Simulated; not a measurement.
**Ru⁺ in [Kr] 4d6 4f1: an all-electron calculation**

What are the levels of the ruthenium ion Ru+, how large are its shells, and how does its energy divide?

The numbers are computed with a radial shooting solver on a logarithmic mesh, Libxc functionals (scalar-relativistic Kohn-Sham, LDA (Slater exchange, Perdew-Zunger correlation), spin-polarised, spherical densities, finite nucleus; open shells are filled with parallel spins first), except any that are marked as measured or tabulated.

**1. The atom as given**

| Property | Result |
| --- | --- |
| element | ruthenium (Z = 44) |
| charge | +1 |
| electrons | 43 |
| configuration | [Kr] 4d6 4f1 |
| nuclear rms radius | 4.4809 fm |

The outer shells:

Ru⁺
```
[Kr] core
4d [↑↓][↑ ][↑ ][↑ ][↑ ]
4f [↑ ][  ][  ][  ][  ][  ][  ]
```

In the logs a row gives level, spin channel, occupation and eigenvalue; Etot, Ekin, Encl (electron-nucleus), Eh (Hartree) and Exc are energies, all in hartree; err is the last residual, it the number of iterations.

**2. The run**

Input:

```text
Z 44
configuration [Kr] 4d6 4f1 5s0 5p0 5d0 5f0
relativity scalar-relativistic
functional lda,pz
spin polarised
nucleus finite rms 4.4809 fm
c 137.035999084
```

On the command line:

```console
$ python run_ks.py task.json out
```

The same process makes all the runs of this session.

Output:

```text
1s      1   1.0000        -805.69825127
2s      1   1.0000        -116.40217785
2p      1   3.0000        -104.39062937
3s      1   1.0000         -20.98219187
3p      1   3.0000         -17.03591845
3d      1   5.0000         -10.66581394
4s      1   1.0000          -3.44900979
4p      1   3.0000          -2.34674098
4d      1   5.0000          -0.79642303
4f      1   1.0000          -0.09514986
5s      1   0.0000          -0.60207360
5p      1   0.0000          -0.39267273
5d      1   0.0000          -0.17435647
5f      1   0.0000          -0.04345470
1s      2   1.0000        -805.69805291
2s      2   1.0000        -116.38137388
2p      2   3.0000        -104.37431839
3s      2   1.0000         -20.96751921
3p      2   3.0000         -17.01994949
3d      2   5.0000         -10.64445294
4s      2   1.0000          -3.35778271
4p      2   3.0000          -2.25155355
4d      2   1.0000          -0.70342781
4f      2   0.0000          -0.07805159
5s      2   0.0000          -0.54984821
5p      2   0.0000          -0.35430382
5d      2   0.0000          -0.15092073
5f      2   0.0000          -0.03732382
Etot -4525.469956592921
Ekin 4678.348787654336
Encl -10896.18757870351
Eh 1820.7957885233384
Exc -128.42695406708563
err 3.758561061867326e-09
it 14
```

Residual by iteration: 4.1e+00, 1.9e+00, 3.7e-01, 7.3e-02, 2.5e-02, 1.0e-02, 3.8e-04, 1.5e-04, 1.1e-05, 5.5e-06, 7.2e-07, 1.1e-07, 3.8e-09, 3.8e-09.

**3. Orbitals and density**

Radial moments (bohr):

| level | occupation | energy (eV) | <r> | outermost maximum (interpolated) | 90 % within | nodes |
| --- | --- | --- | --- | --- | --- | --- |
| 1s up | 1 | -21924 | 0.03347 | 0.0217 | 0.0600 | 0 |
| 1s down | 1 | -21924 | 0.03347 | 0.0217 | 0.0600 | 0 |
| 2s up | 1 | -3167.5 | 0.1458 | 0.123 | 0.225 | 1 |
| 2s down | 1 | -3166.9 | 0.1458 | 0.123 | 0.225 | 1 |
| 2p up | 3 | -2840.6 | 0.1270 | 0.0983 | 0.207 | 0 |
| 2p down | 3 | -2840.2 | 0.1270 | 0.0982 | 0.207 | 0 |
| 3s up | 1 | -570.95 | 0.4035 | 0.362 | 0.596 | 2 |
| 3s down | 1 | -570.56 | 0.4034 | 0.362 | 0.595 | 2 |
| 3p up | 3 | -463.57 | 0.4036 | 0.355 | 0.609 | 1 |
| 3p down | 3 | -463.14 | 0.4035 | 0.355 | 0.609 | 1 |
| 3d up | 5 | -290.23 | 0.3845 | 0.301 | 0.612 | 0 |
| 3d down | 5 | -289.65 | 0.3843 | 0.301 | 0.612 | 0 |
| 4s up | 1 | -93.852 | 1.016 | 0.913 | 1.48 | 3 |
| 4s down | 1 | -91.370 | 1.013 | 0.911 | 1.48 | 3 |
| 4p up | 3 | -63.858 | 1.121 | 0.981 | 1.66 | 2 |
| 4p down | 3 | -61.268 | 1.119 | 0.978 | 1.66 | 2 |
| 4d up | 5 | -21.672 | 1.521 | 1.19 | 2.39 | 1 |
| 4d down | 1 | -19.141 | 1.548 | 1.19 | 2.46 | 1 |
| 5s up | 0 | -16.383 | 2.726 | 2.40 | 3.96 | 4 |
| 5s down | 0 | -14.962 | 2.808 | 2.46 | 4.09 | 4 |
| 5p up | 0 | -10.685 | 3.356 | 2.88 | 4.96 | 3 |
| 5p down | 0 | -9.641 | 3.477 | 2.98 | 5.14 | 3 |
| 5d up | 0 | -4.744 | 5.857 | 5.13 | 8.66 | 2 |
| 5d down | 0 | -4.107 | 6.075 | 5.26 | 9.03 | 2 |
| 4f up | 1 | -2.589 | 8.260 | 7.54 | 12.0 | 0 |
| 4f down | 0 | -2.124 | 9.070 | 8.16 | 13.3 | 0 |
| 5f up | 0 | -1.182 | 14.56 | 15.0 | 21.3 | 1 |
| 5f down | 0 | -1.016 | 16.37 | 16.8 | 24.0 | 1 |

The radial density on a logarithmic grid:

| r (bohr) | 4πr²ρ (e/bohr) |
| --- | --- |
| 0.00157 | 2.183 |
| 0.00254 | 4.977 |
| 0.00410 | 10.77 |
| 0.00657 | 21.18 |
| 0.0106 | 36.89 |
| 0.0172 | 52.12 |
| 0.0277 | 54.92 |
| 0.0448 | 47.74 |
| 0.0724 | 58.92 |
| 0.117 | 68.08 |
| 0.188 | 45.98 |
| 0.303 | 54.07 |
| 0.490 | 30.43 |
| 0.792 | 13.54 |
| 1.28 | 10.77 |
| 2.07 | 2.485 |
| 3.34 | 0.2315 |
| 5.36 | 0.1026 |
| 8.66 | 0.1340 |
| 14.0 | 0.01975 |

Electron localisation function: r (bohr), ELF and a bar.

```
  0.00114  1.00 ##############################
  0.00184  1.00 ##############################
  0.00298  1.00 ##############################
  0.00481  1.00 ##############################
  0.00771  1.00 ##############################
   0.0125  0.99 ##############################
   0.0201  0.96 #############################
   0.0325  0.67 ####################
   0.0526  0.31 #########
   0.0850  0.68 ####################
    0.137  0.65 ####################
    0.220  0.33 ##########
    0.356  0.77 #######################
    0.575  0.30 #########
    0.929  0.66 ####################
     1.50  0.63 ###################
     2.43  0.15 ####
     3.92  0.00 
     6.29  0.01 
     10.2  0.02 #
```

Slater integrals of the outer shells (eV):

| integral | shells | value |
| --- | --- | --- |
| F0 | 4f, 4f | 2.968 |
| F2 | 4f, 4f | 1.614 |
| F4 | 4f, 4f | 1.069 |
| F6 | 4f, 4f | 0.788 |
| F0 | 4f, 4d | 3.778 |
| F2 | 4f, 4d | 0.331 |
| F4 | 4f, 4d | 0.093 |
| G1 | 4f, 4d | 0.107 |
| G3 | 4f, 4d | 0.060 |
| G5 | 4f, 4d | 0.041 |

X-ray form factor f at sin θ/λ (1/Å): 0.05: 41.64, 0.15: 37.62, 0.25: 32.43, 0.4: 25.82, 0.6: 20.40, 1: 13.94, 1.5: 8.52.

**4. Results**

```
                        quantity                   value
                    total energy     -4525.46996 hartree
exchange-correlation share of it                  2.84 %
                            −T/E                  1.0338
          highest occupied level        4f up, -2.589 eV
    most extended occupied level  4f up, <r> = 8.26 bohr
 radius at density 0.001 e/bohr³               3.58 bohr
    maxima of the radial density                       5
```

What this shows: 4 principal shells are occupied and 5 maxima appear in the radial density. −T/E is 1.034: with relativity the kinetic term as defined here no longer equals −E. This is not the tabulated ground configuration, so its levels and sizes aren't those of the ground state, and no measured value stands beside it.

Run time: the run behind this took 0.27 s on one thread (processor not recorded).
